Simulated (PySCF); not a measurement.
**SnH3ClO (SMILES [OH][SnH2][Cl]) at 3 levels**

Wanted: a comparison of 3 runs (CCSD(T)/ANO-RCC-MB, CCSD(T)/ANO-RCC-VDZ, CCSD(T)/ANO-RCC-VDZP) of SnH3ClO. The job is set up through a Python script.

Program for the calculation: PySCF 2.14.0.

## (1) The system as given

SnH3ClO: 6 atoms, total charge 0, spin state singlet. SMILES: `[OH][SnH2][Cl]`. The shape is that of a PBE0-D4/def2-TZVP optimisation. This is one conformer, not always the lowest.

Bond lengths: O1–Sn2 1.952 Å, Sn2–Cl3 2.330 Å, O1–H4 0.960 Å, Sn2–H5 1.702 Å, Sn2–H6 1.693 Å. Angles: O1–Sn2–Cl3 106.7°, O1–Sn2–H5 110.8°, O1–Sn2–H6 105.2°, Cl3–Sn2–H5 106.1°, Cl3–Sn2–H6 109.1°, Sn2–O1–H4 113.6°, H5–Sn2–H6 118.5°.

## (2) A single-point energy at CCSD(T)/ANO-RCC-MB (sfX2C) (run 1)

input.py reads:

```python
from pyscf import gto, cc

mol = gto.M(
    atom='''
O       -1.416300      -0.543200      -0.285000
Sn       0.233200       0.397600       0.167300
Cl       1.828000      -1.233600       0.640800
H       -1.308200      -1.198200      -0.978800
H        0.825300       1.259600      -1.174900
H       -0.120000       1.253900       1.584400
''',
    charge=0,
    basis='ano-rcc-mb',
    max_memory=1860,
    verbose=3,
)

hf = mol.RHF()
hf = hf.sfx2c1e()
hf.conv_tol = 1e-10
hf.kernel()
if not hf.converged:
    hf = hf.newton().run(hf.mo_coeff, hf.mo_occ)

mycc = cc.CCSD(hf, frozen=24)
mycc.kernel()
e_t = mycc.ccsd_t()
e_tot = mycc.e_tot + e_t
print(f'total energy: {e_tot:.8f} hartree')
```

Command:

```console
$ OMP_NUM_THREADS=1 python input.py
```

What it wrote:

```text
converged SCF energy = -6711.17009633408
E(CCSD) = -6711.271548212309  E_corr = -0.1014518782325428
CCSD(T) correction = -0.00322735512914642
total energy: -6711.27477557 hartree
```

Run time: 6.9 s. Hardware: 1 thread of Arm Neoverse V1, shared host; peak memory 0.16 GiB.

## (3) A single-point energy at CCSD(T)/ANO-RCC-VDZ (sfX2C) (run 2)

job.py reads:

```python
# [OH][SnH2][Cl]
from pyscf import gto, scf, cc

molecule = gto.Mole()
molecule.atom = [
    ('O', (-1.416300, -0.543200, -0.285000)),
    ('Sn', (0.233200, 0.397600, 0.167300)),
    ('Cl', (1.828000, -1.233600, 0.640800)),
    ('H', (-1.308200, -1.198200, -0.978800)),
    ('H', (0.825300, 1.259600, -1.174900)),
    ('H', (-0.120000, 1.253900, 1.584400)),
]
molecule.spin = 0
molecule.max_memory = 1860
molecule.verbose = 3
molecule.basis = 'ano-rcc-vdz'
molecule.build()

myscf = scf.RHF(molecule)
myscf = myscf.x2c()
myscf.conv_tol = 1e-10
myscf.kernel()
if not myscf.converged:
    myscf = myscf.newton().run(myscf.mo_coeff, myscf.mo_occ)

mycc = cc.CCSD(myscf, frozen=24)
mycc.kernel()
e_t = mycc.ccsd_t()
energy = mycc.e_tot + e_t
print('E = %.10f Eh' % energy)
```

Command:

```console
$ OMP_NUM_THREADS=1 python job.py
```

What it wrote:

```text
converged SCF energy = -6711.29631985196
E(CCSD) = -6711.54080831653  E_corr = -0.2444884645684207
CCSD(T) correction = -0.0048649509921911
E = -6711.5456732675 Eh
```

It took 8.4 s on 1 thread of Arm Neoverse V1, shared host; peak memory 0.16 GiB.

## (4) The energy at CCSD(T)/ANO-RCC-VDZP (sfX2C) (run 3)

mol.xyz reads:

```xyz
6
ClH3OSn
O     -1.416300    -0.543200    -0.285000
Sn     0.233200     0.397600     0.167300
Cl     1.828000    -1.233600     0.640800
H     -1.308200    -1.198200    -0.978800
H      0.825300     1.259600    -1.174900
H     -0.120000     1.253900     1.584400
```

calc.py reads:

```python
from pyscf import gto, scf, cc

mol = gto.M(
    atom='mol.xyz',
    verbose=3,
    spin=0,
    basis='ano-rcc-vdzp',
    max_memory=1860,
)

mf = scf.RHF(mol)
mf = mf.x2c()
mf.conv_tol = 1e-10
mf.kernel()
if not mf.converged:
    mf = mf.newton().run(mf.mo_coeff, mf.mo_occ)

mycc = cc.CCSD(mf, frozen=24)
mycc.kernel()
e_t = mycc.ccsd_t()
e_final = mycc.e_tot + e_t
print('E = %.10f Eh' % e_final)
```

Command:

```console
$ OMP_NUM_THREADS=1 python calc.py
```

What it wrote:

```text
converged SCF energy = -6711.38211023604
E(CCSD) = -6712.146123535096  E_corr = -0.7640132990586788
CCSD(T) correction = -0.0142931224823672
E = -6712.1604166576 Eh
```

Wall time 46 s (1 thread of Arm Neoverse V1, shared host); peak memory 0.35 GiB.

## (5) The series

```
run                         level   energy (Eh)  dipole moment (D) of the reference  HOMO energy (eV)  LUMO energy (eV)  wall time
  1    CCSD(T)/ANO-RCC-MB (sfX2C)  -6711.274776                                2.56            -12.29              2.22      6.9 s
  2   CCSD(T)/ANO-RCC-VDZ (sfX2C)  -6711.545673                                3.13            -12.37              1.71      8.4 s
  3  CCSD(T)/ANO-RCC-VDZP (sfX2C)  -6712.160417                                2.42            -12.17              2.29       46 s
```

## (6) Outcome

| quantity | value |
| --- | --- |
| run 3: total energy | -6712.16042 Eh |
| run 3: dipole moment (Hartree–Fock density) | 2.42 D |
| run 3: HOMO energy (Hartree–Fock orbitals) | -12.17 eV |
| run 3: LUMO energy (Hartree–Fock orbitals) | 2.29 eV |
| run 3: HOMO–LUMO gap (Hartree–Fock orbitals) | 14.46 eV |
| run 3: correlation energy (24 core orbitals frozen) | -778.3 mEh |
| run 3: (T) correction | -14.29 mEh |
| run 3: T1 diagnostic | 0.012 |

What this shows: In run 1 the basis is minimal, so the values are rough. All runs together took 61 s, the longest 46 s.
